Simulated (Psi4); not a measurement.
# SbH3 (stibine): B3LYP5/STO-3G (sfX2C)

What is the electrostatic solvation energy at fixed shape (IEF-PCM, tetrahydrofuran) of SbH3 (stibine) at B3LYP5/STO-3G (sfX2C)? 

The calculation is run with Psi4 1.11.

7 further runs of the same task are left out: 2 that didn't finish, 5 set aside as unsound or not needed.

## (1) The molecule

The species is SbH3 (4 atoms), meant as a singlet with charge 0. As SMILES, `[SbH3]`. The shape is that of a PBE0-D4/def2-TZVP optimisation.

Bond lengths: Sb1–H2 1.707 Å, Sb1–H3 1.707 Å, Sb1–H4 1.707 Å. Angles: H2–Sb1–H3 91.4°, H2–Sb1–H4 91.4°, H3–Sb1–H4 91.4°.

## (2) The charge distribution at B3LYP5/STO-3G (sfX2C)

Contents of input.json:

```json
{
 "schema_name": "qcschema_input",
 "schema_version": 1,
 "molecule": {
  "schema_name": "qcschema_molecule",
  "schema_version": 2,
  "symbols": ["Sb", "H", "H", "H"],
  "geometry": [0.86228203, -0.58543715, -0.87777778, 1.59473988, 0.13643823, 2.18055498, -1.96361442, -1.8602464, 0.01681856, -0.49321852, 2.30905635, -1.31959575],
  "molecular_charge": 0,
  "molecular_multiplicity": 1,
  "fix_symmetry": "c1"
 },
 "driver": "energy",
 "model": {
  "method": "b3lyp5",
  "basis": "STO-3G"
 },
 "keywords": {
  "scf_type": "pk",
  "relativistic": "x2c",
  "scf_properties": ["MBIS_CHARGES", "MULLIKEN_CHARGES", "ESP_AT_NUCLEI", "MULTIPOLE(3)"]
 }
}
```

Started as:

```bash
psi4 --qcschema input.json -n 1 --memory 1600MB
```

stdout:

```text
[...]
  Running in c1 symmetry.
[...]
  Nuclear repulsion =   48.067919382751555
[...]
  Multiplicity = 1
[...]
  Nalpha       = 27
  Nbeta        = 27
[...]
    Number of basis functions: 30
[...]
    WARNING: The X2C and Dirac Hamiltonians have substatially different eigenvalues!
             This is probably caused by the recontraction of the basis set.
[...]
   @RKS iter   1: -6367.79692704862464   -2.14045e+00   1.21615e-02 DIIS/ADIIS
[...]
   @RKS iter   5: -6367.93202425397249   -7.12198e-08   4.61127e-07 DIIS
[...]
    Orbital Energies [Eh]
    ---------------------
    Doubly Occupied:
       1A   -1088.123191     2A   -168.806580     3A   -152.747540
       4A   -152.747540     5A   -152.746911     6A    -33.037815
       7A    -27.751579     8A    -27.751579     9A    -27.749113
      10A    -18.803869    11A    -18.803869    12A    -18.802153
      13A    -18.802153    14A    -18.801516    15A     -5.048881
      16A     -3.545610    17A     -3.545610    18A     -3.535695
      19A     -0.900041    20A     -0.900040    21A     -0.890659
      22A     -0.890659    23A     -0.885113    24A     -0.480526
      25A     -0.291923    26A     -0.291915    27A     -0.166259
[...]
  @RKS Final Energy: -6367.93202425397249
   => Energetics <=
    Nuclear Repulsion Energy =             48.0679193827515547
    One-Electron Energy =               -8844.7381709769324516
    Two-Electron Energy =                2563.0132324684168452
    DFT Exchange-Correlation Energy =    -134.2750051282077948
    Empirical Dispersion Energy =           0.0000000000000000
    VV10 Nonlocal Energy =                  0.0000000000000000
    Total Energy =                      -6367.9320242539724859
[...]
 Multipole Moments:
 ------------------------------------------------------------------------------------
     Multipole            Electronic (a.u.)      Nuclear  (a.u.)        Total (a.u.)
 ------------------------------------------------------------------------------------
 L = 1.  Multiply by 2.5417464519 to convert [e a0] to [Debye]
 Dipole X            :          1.6950882           -1.9343408           -0.2392526
 Dipole Y            :         -1.1507968            1.3132659            0.1624691
 Dipole Z            :         -1.7256906            1.9692100            0.2435194
 Magnitude           :                                                    0.3780737
[...]
  Mulliken Charges: (a.u.)
   Center  Symbol    Alpha    Beta     Spin     Total
       1    SB    25.36052 25.36052  0.00000  0.27896
       2     H     0.54650  0.54650  0.00000 -0.09299
       3     H     0.54649  0.54649  0.00000 -0.09299
       4     H     0.54649  0.54649  0.00000 -0.09298
   Total alpha = 27.00000, Total beta = 27.00000, Total charge =  0.00000
[...]
```

The result, in JSON:

```text
{
 "driver": "energy",
 "model": {
  "method": "b3lyp5",
  "basis": "STO-3G"
 },
 "success": true,
 "return_result": -6367.9320242539725,
 "properties": {
  "calcinfo_nbasis": 30,
  "calcinfo_nmo": 30,
  "calcinfo_nalpha": 27,
  "calcinfo_nbeta": 27,
  "calcinfo_natom": 4,
  "nuclear_repulsion_energy": 48.067919382751555,
  "return_energy": -6367.9320242539725,
  "scf_one_electron_energy": -8844.738170976932,
  "scf_two_electron_energy": 2563.013232468417,
  "scf_xc_energy": -134.2750051282078,
  "scf_dipole_moment": [-0.23925258746179212, 0.162469139714712, 0.24351940567079766],
  "scf_total_energy": -6367.9320242539725,
  "scf_iterations": 5
 }
}
```

It took 12 s on 1 thread of Intel Xeon 6975P-C (Granite Rapids), shared host; peak memory 0.25 GiB.

Atomic charges (e):

| atom | MBIS | Mulliken |
| --- | --- | --- |
| Sb1 | +0.320 | +0.279 |
| H2 | -0.107 | -0.093 |
| H3 | -0.107 | -0.093 |
| H4 | -0.107 | -0.093 |

## (3) The charge distribution at B3LYP5/STO-3G (sfX2C, IEF-PCM tetrahydrofuran)

Contents of h3sb.sdf:

```

     RDKit          3D

  4  3  0  0  0  0  0  0  0  0999 V2000
    0.4563   -0.3098   -0.4645 Sb  0  0  0  0  0  3  0  0  0  0  0  0
    0.8439    0.0722    1.1539 H   0  0  0  0  0  0  0  0  0  0  0  0
   -1.0391   -0.9844    0.0089 H   0  0  0  0  0  0  0  0  0  0  0  0
   -0.2610    1.2219   -0.6983 H   0  0  0  0  0  0  0  0  0  0  0  0
  2  1  1  0
  3  1  1  0
  4  1  1  0
M  END
$$$$
```

Contents of h3sb.py:

```python
import psi4
from rdkit import Chem

psi4.set_memory('1600 MB')
psi4.set_num_threads(1)
psi4.core.set_output_file('run.log', False)

rd = Chem.SDMolSupplier('h3sb.sdf', removeHs=False, sanitize=False)[0]
xyz = rd.GetConformer().GetPositions()
atoms = '\n'.join(f'{a.GetSymbol()} {x:.4f} {y:.4f} {z:.4f}' for a, (x, y, z) in zip(rd.GetAtoms(), xyz))
m = psi4.geometry('0 1\n' + atoms + '\nsymmetry c1')

psi4.set_options(dict(scf_type='pk', relativistic='x2c', pcm=True))
psi4.pcm_helper("""
  Units = Angstrom
  Medium {
    SolverType = IEFPCM
    Solvent = THF
  }
  Cavity {
    Type = GePol
    RadiiSet = UFF
    Scaling = False
    Area = 0.4
    Mode = Implicit
  }
""")

result, w = psi4.energy('b3lyp5/STO-3G', return_wfn=True)
psi4.oeprop(w, 'MBIS_CHARGES', 'MULLIKEN_CHARGES', 'ESP_AT_NUCLEI', 'MULTIPOLE(3)')
print(f'total energy {result:.8f} hartree = {result * 27.211386:.5f} eV')
```

Started as:

```bash
python h3sb.py
```

run.log, cut to the lines that bear on the results:

```text
[...]
  Running in c1 symmetry.
[...]
  Nuclear repulsion =   48.067919363516296
[...]
  Multiplicity = 1
[...]
  Nalpha       = 27
  Nbeta        = 27
[...]
    Number of basis functions: 30
[...]
    WARNING: The X2C and Dirac Hamiltonians have substatially different eigenvalues!
             This is probably caused by the recontraction of the basis set.
[...]
   @RKS iter   1: -6367.81497383302758   -2.15846e+00   1.11250e-02 ADIIS/DIIS
[...]
   @RKS iter   5: -6367.93392816071537   -3.12539e-08   1.93208e-07 DIIS
[...]
  @RKS Final Energy: -6367.93392816071537
   => Energetics <=
    Nuclear Repulsion Energy =             48.0679193635162960
    One-Electron Energy =               -8844.8067161492290325
    Two-Electron Energy =                2563.0810759572086681
    DFT Exchange-Correlation Energy =    -134.2742612619339013
    Empirical Dispersion Energy =           0.0000000000000000
    VV10 Nonlocal Energy =                  0.0000000000000000
    PCM Polarization Energy =              -0.0019460702782558
    Total Energy =                      -6367.9339281607153680
[...]
 Multipole Moments:
 ------------------------------------------------------------------------------------
     Multipole            Electronic (a.u.)      Nuclear  (a.u.)        Total (a.u.)
 ------------------------------------------------------------------------------------
 L = 1.  Multiply by 2.5417464519 to convert [e a0] to [Debye]
 Dipole X            :          1.6775135           -1.9343408           -0.2568273
 Dipole Y            :         -1.1388579            1.3132659            0.1744081
 Dipole Z            :         -1.7078610            1.9692100            0.2613490
 Magnitude           :                                                    0.4058099
 L = 2.  Multiply by 1.3450342976 to convert [e a0^2] to [Debye ang]
 Quadrupole XX       :        -30.8591878           10.2085761          -20.6506117
 Quadrupole XY       :          0.0489087            0.3102456            0.3591543
[...]
  Mulliken Charges: (a.u.)
   Center  Symbol    Alpha    Beta     Spin     Total
       1    SB    25.36588 25.36588  0.00000  0.26824
       2     H     0.54471  0.54471  0.00000 -0.08943
       3     H     0.54470  0.54470  0.00000 -0.08940
       4     H     0.54470  0.54470  0.00000 -0.08941
   Total alpha = 27.00000, Total beta = 27.00000, Total charge = -0.00000
[...]
```

On the terminal:

```text
total energy -6367.93392816 hartree = -173280.30814 eV
```

It took 15 s on 1 thread of Intel Xeon 6975P-C (Granite Rapids), shared host; peak memory 0.29 GiB.

Atomic charges (e):

| atom | MBIS | Mulliken |
| --- | --- | --- |
| Sb1 | +0.307 | +0.268 |
| H2 | -0.102 | -0.089 |
| H3 | -0.102 | -0.089 |
| H4 | -0.102 | -0.089 |

## (4) Outcome

Level: B3LYP5/STO-3G (sfX2C).

```
                                            quantity           value
                             gas phase: total energy  -6367.93202 Eh
                            gas phase: dipole moment          0.96 D
                              gas phase: HOMO energy        -4.52 eV
                              gas phase: LUMO energy         4.60 eV
                            gas phase: HOMO–LUMO gap         9.13 eV
              IEF-PCM, tetrahydrofuran: total energy  -6367.93393 Eh
             IEF-PCM, tetrahydrofuran: dipole moment          1.03 D
               IEF-PCM, tetrahydrofuran: HOMO energy        -4.57 eV
               IEF-PCM, tetrahydrofuran: LUMO energy         4.73 eV
             IEF-PCM, tetrahydrofuran: HOMO–LUMO gap         9.30 eV
IEF-PCM, tetrahydrofuran: solvent term in the energy     -5.1 kJ/mol
    energy change from gas to solvent at fixed shape       -0.052 eV
```

The solvent model (IEF-PCM, tetrahydrofuran) lowers the energy by 0.05 eV (−5.0 kJ/mol) at the same shape. It holds the electrostatic part alone, without cavity or dispersion terms. The basis (gas phase) was contracted for non-relativistic atoms, which limits what the relativistic Hamiltonian can do in the core. Mulliken charges (IEF-PCM, tetrahydrofuran) run from -0.09 on H2 to +0.27 on Sb1; they depend strongly on the basis. The basis (IEF-PCM, tetrahydrofuran) was contracted for non-relativistic atoms, which limits what the relativistic Hamiltonian can do in the core.
